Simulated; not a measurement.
**Exchange and kinetic functionals tested on atomic densities: Rb⁴⁺, Ga²⁺, N, Lr⁺, Re, Be⁺**

Aim: take each self-consistent density and evaluate many functionals on it, against the exact exchange and kinetic energies of the same orbitals. Every spin shell is full or empty, so the densities are truly spherical.

Method: non-relativistic Kohn-Sham, exchange-only B88, spin-polarised, spherical densities, point nucleus; open shells are filled with parallel spins first. Code: a radial shooting solver on a logarithmic mesh, Libxc functionals.

### 1 The atom as given

- species: Rb⁴⁺ ([Ar] 3d10 4s2 4p3), Ga²⁺ ([Ar] 3d10 4s1), N ([He] 2s2 2p3), Lr⁺ ([Rn] 5f14 7s2), Re ([Xe] 4f14 5d5 6s2), Be⁺ ([He] 2s1)

In the logs a row gives level, spin channel, occupation and eigenvalue; Etot, Ekin, Encl (electron-nucleus), Eh (Hartree) and Exc are energies, all in hartree; err is the last residual, it the number of iterations.

### 2 Rb⁴⁺, [Ar] 3d10 4s2 4p3

Settings of this run:

```text
Z 37
configuration [Ar] 3d10 4s2 4p3
relativity non-relativistic
functional b88,
spin polarised
nucleus point
```

Log:

```text
1s      1   1.0000        -543.83385114
2s      1   1.0000         -73.28273109
2p      1   3.0000         -66.72891700
3s      1   1.0000         -12.40152147
3p      1   3.0000         -10.03577032
3d      1   5.0000          -5.76721947
4s      1   1.0000          -2.85114250
4p      1   3.0000          -2.24152960
1s      2   1.0000        -543.82125661
2s      2   1.0000         -73.27564451
2p      2   3.0000         -66.71692153
3s      2   1.0000         -12.38400304
3p      2   3.0000         -10.01579980
3d      2   5.0000          -5.74366152
4s      2   1.0000          -2.68197621
4p      2   0.0000          -2.07280836
Etot -2934.044710516537
Ekin 2934.044710415261
Encl -6945.413417691925
Eh 1173.8681334914886
Exc -96.5441367313616
err 4.985442592994881e-09
it 14
```

Highest occupied level: 4p up at -60.995 eV. Exact exchange of these orbitals: -96.4727 hartree.

Sizes of the orbitals, from the radial functions (bohr):

```
  level  occupation  energy (eV)     <r>  outermost maximum (interpolated)  90 % within  nodes
  3p up           3      -273.09  0.5232                             0.450        0.796      1
3p down           3      -272.54  0.5225                             0.451        0.794      1
  3d up           5      -156.93  0.5224                             0.392        0.850      0
3d down           5      -156.29  0.5199                             0.392        0.844      0
  4s up           1      -77.584   1.385                              1.25         2.00      3
4s down           1      -72.980   1.385                              1.24         2.02      3
  4p up           3      -60.995   1.523                              1.35         2.23      2
4p down           0      -56.404   1.536                              1.35         2.27      2
```

The radial density on a logarithmic grid:

```
r (bohr)  4πr²ρ (e/bohr)
 0.00177           1.216
 0.00260           2.464
 0.00385           4.921
 0.00570           9.400
 0.00844           16.82
  0.0125           27.36
  0.0185           38.74
  0.0273           45.28
  0.0402           42.65
  0.0594           37.85
  0.0879           45.51
   0.130           54.99
   0.193           41.62
   0.285           32.13
   0.422           39.02
   0.619           24.57
   0.917           8.084
    1.36           4.909
    2.01           1.795
    2.97          0.1437
```

### 3 Ga²⁺, [Ar] 3d10 4s1

Settings of this run:

```text
Z 31
configuration [Ar] 3d10 4s1
relativity non-relativistic
functional b88,
spin polarised
nucleus point
```

Log:

```text
1s      1   1.0000        -371.66849634
2s      1   1.0000         -45.98162741
2p      1   3.0000         -40.82874917
3s      1   1.0000          -5.95533276
3p      1   3.0000          -4.28464177
3d      1   5.0000          -1.42255002
4s      1   1.0000          -0.94645576
1s      2   1.0000        -371.66625583
2s      2   1.0000         -45.98168052
2p      2   3.0000         -40.82829683
3s      2   1.0000          -5.95335131
3p      2   3.0000          -4.28167968
3d      2   5.0000          -1.41283164
4s      2   0.0000          -0.87176691
Etot -1922.5591367994668
Ekin 1922.5591367487311
Encl -4583.431467514543
Eh 811.4899721673198
Exc -73.17677820097467
err 2.4626814287309916e-09
it 16
```

Highest occupied level: 4s up at -25.754 eV. Exact exchange of these orbitals: -72.9620 hartree.

### 4 N, [He] 2s2 2p3

Settings of this run:

```text
Z 7
configuration [He] 2s2 2p3
relativity non-relativistic
functional b88,
spin polarised
nucleus point
```

Log:

```text
1s      1   1.0000         -14.09798340
2s      1   1.0000          -0.70543033
2p      1   3.0000          -0.28461618
1s      2   1.0000         -14.03578428
2s      2   1.0000          -0.50356618
2p      2   0.0000          -0.10086278
Etot -54.40090311712288
Ekin 54.40090311746461
Encl -128.26854882307302
Eh 26.035397509216963
Exc -6.568654920731434
err 5.04268689928641e-10
it 14
```

2p up is the highest filled level (-7.745 eV). Exact exchange of these orbitals: -6.56478 hartree.

### 5 Lr⁺, [Rn] 5f14 7s2

Settings of this run:

```text
Z 103
configuration [Rn] 5f14 7s2
relativity non-relativistic
functional b88,
spin polarised
nucleus point
```

Log:

```text
1s      1   1.0000       -4668.07344720
2s      1   1.0000        -828.35769864
2p      1   3.0000        -804.55419445
3s      1   1.0000        -216.52470751
3p      1   3.0000        -204.57309555
3d      1   5.0000        -182.22504513
4s      1   1.0000         -57.83659301
4p      1   3.0000         -52.09291411
4d      1   5.0000         -41.31904229
4f      1   7.0000         -26.20884315
5s      1   1.0000         -12.88694204
5p      1   3.0000         -10.50178915
5d      1   5.0000          -6.23894902
5f      1   7.0000          -1.11009846
6s      1   1.0000          -1.92051839
6p      1   3.0000          -1.26218358
7s      1   1.0000          -0.32880335
1s      2   1.0000       -4668.07344720
2s      2   1.0000        -828.35769864
2p      2   3.0000        -804.55419445
3s      2   1.0000        -216.52470751
3p      2   3.0000        -204.57309555
3d      2   5.0000        -182.22504513
4s      2   1.0000         -57.83659301
4p      2   3.0000         -52.09291411
4d      2   5.0000         -41.31904229
4f      2   7.0000         -26.20884315
5s      2   1.0000         -12.88694204
5p      2   3.0000         -10.50178915
5d      2   5.0000          -6.23894902
5f      2   7.0000          -1.11009846
6s      2   1.0000          -1.92051839
6p      2   3.0000          -1.26218358
7s      2   1.0000          -0.32880335
Etot -33558.087332271294
Ekin 33558.087326890294
Encl -79626.95258358312
Eh 13030.787487260419
Exc -520.0095628388854
err 1.2792206339095242e-08
it 15
```

The top filled level is 7s, -8.947 eV. Exact exchange of these orbitals: -519.565 hartree.

### 6 Re, [Xe] 4f14 5d5 6s2

Settings of this run:

```text
Z 75
configuration [Xe] 4f14 5d5 6s2
relativity non-relativistic
functional b88,
spin polarised
nucleus point
```

Log:

```text
1s      1   1.0000       -2409.63048970
2s      1   1.0000        -397.31113862
2p      1   3.0000        -381.09248836
3s      1   1.0000         -91.15654230
3p      1   3.0000         -83.61020037
3d      1   5.0000         -69.53425781
4s      1   1.0000         -18.43702351
4p      1   3.0000         -15.26366431
4d      1   5.0000          -9.46944333
4f      1   7.0000          -1.86803123
5s      1   1.0000          -2.56136853
5p      1   3.0000          -1.63159493
5d      1   5.0000          -0.26983949
6s      1   1.0000          -0.18142445
1s      2   1.0000       -2409.63064020
2s      2   1.0000        -397.30107781
2p      2   3.0000        -381.08492117
3s      2   1.0000         -91.15337482
3p      2   3.0000         -83.60685248
3d      2   5.0000         -69.52798232
4s      2   1.0000         -18.42916822
4p      2   3.0000         -15.25526845
4d      2   5.0000          -9.45900810
4f      2   7.0000          -1.84958489
5s      2   1.0000          -2.45576732
5p      2   3.0000          -1.51141034
5d      2   0.0000          -0.13590831
6s      2   1.0000          -0.12185976
Etot -15785.027290740165
Ekin 15785.027289252857
Encl -37596.01167544916
Eh 6336.388842233842
Exc -310.4317467777057
err 4.757474719749093e-09
it 14
```

6s down is the highest filled level (-3.316 eV). Exact exchange of these orbitals: -309.874 hartree.

### 7 Be⁺, [He] 2s1

Settings of this run:

```text
Z 4
configuration [He] 2s1
relativity non-relativistic
functional b88,
spin polarised
nucleus point
```

Log:

```text
1s      1   1.0000          -4.30414497
2s      1   1.0000          -0.51979612
1s      2   1.0000          -4.28593870
2s      2   0.0000          -0.36768514
Etot -14.26991819413546
Ekin 14.269918193876501
Encl -31.876007314539677
Eh 5.827426569466265
Exc -2.4912556429385466
err 3.2412814395155866e-10
it 13
```

Highest occupied level: 2s up at -14.144 eV. Exact exchange of these orbitals: -2.49675 hartree.

### 8 Results

```
error in magnitude (%)    Rb⁴⁺    Ga²⁺       N     Lr⁺      Re     Be⁺
         exchange, LDA   -5.51   -5.70  -10.51   -3.35   -3.81  -13.41
         exchange, B88   +0.07   +0.29   +0.06   +0.09   +0.18   -0.22
         exchange, PBE   -0.41   -0.20   -0.60   -0.29   -0.23   -1.20
        exchange, PW91   +0.02   +0.24   -0.22   +0.07   +0.16   -0.88
          exchange, WC   -0.96   -0.83   -2.22   -0.52   -0.53   -3.26
     exchange, revTPSS   -0.81   -0.55   +0.12   -0.85   -0.80   +0.28
        exchange, SCAN   +0.25   +0.39   +0.17   +0.01   +0.15   +0.02
      exchange, r2SCAN   -0.03   +0.14   +0.06   -0.22   -0.09   -0.02
         exchange, MS2   -0.43   -0.19   +0.52   -0.65   -0.56   +0.52
 kinetic, Thomas-Fermi   -5.83   -6.27   -9.19   -4.24   -4.75  -10.06
      kinetic, TF + vW  +40.21  +42.56  +71.78  +28.26  +31.46  +85.82
    kinetic, TF + vW/9   -0.72   -0.84   -0.19   -0.63   -0.73   +0.59
         kinetic, LC94   +0.04   -0.08   +0.10   +0.04   -0.02   +0.39
     kinetic, revAPBEK   +0.33   +0.24   +0.82   +0.18   +0.16   +1.19
      kinetic, Thakkar   -0.49   -0.54   +0.19   -0.84   -0.79   +0.63
      kinetic, Pearson   -1.06   -1.26   -3.19   -0.76   -0.89   -3.97
          kinetic, LKT  +21.63  +23.08  +44.89  +14.48  +16.28  +56.75
          kinetic, PG1  +17.09  +18.27  +37.95  +11.26  +12.69  +49.32
```

What this shows: Negative means that the magnitude is too small. For exchange the mean absolute error is least for r2SCAN (0.09 %) and largest for LDA (7.05 %). Among the orbital-free kinetic functionals LC94 (0.11 %) does best and TF + vW (50.01 %) worst. The functionals are evaluated on one density each, not self-consistently.

Time and hardware: 6 timed runs behind this took 0.07 to 0.36 s of wall time each (median 0.17 s), on one thread (processor not recorded).
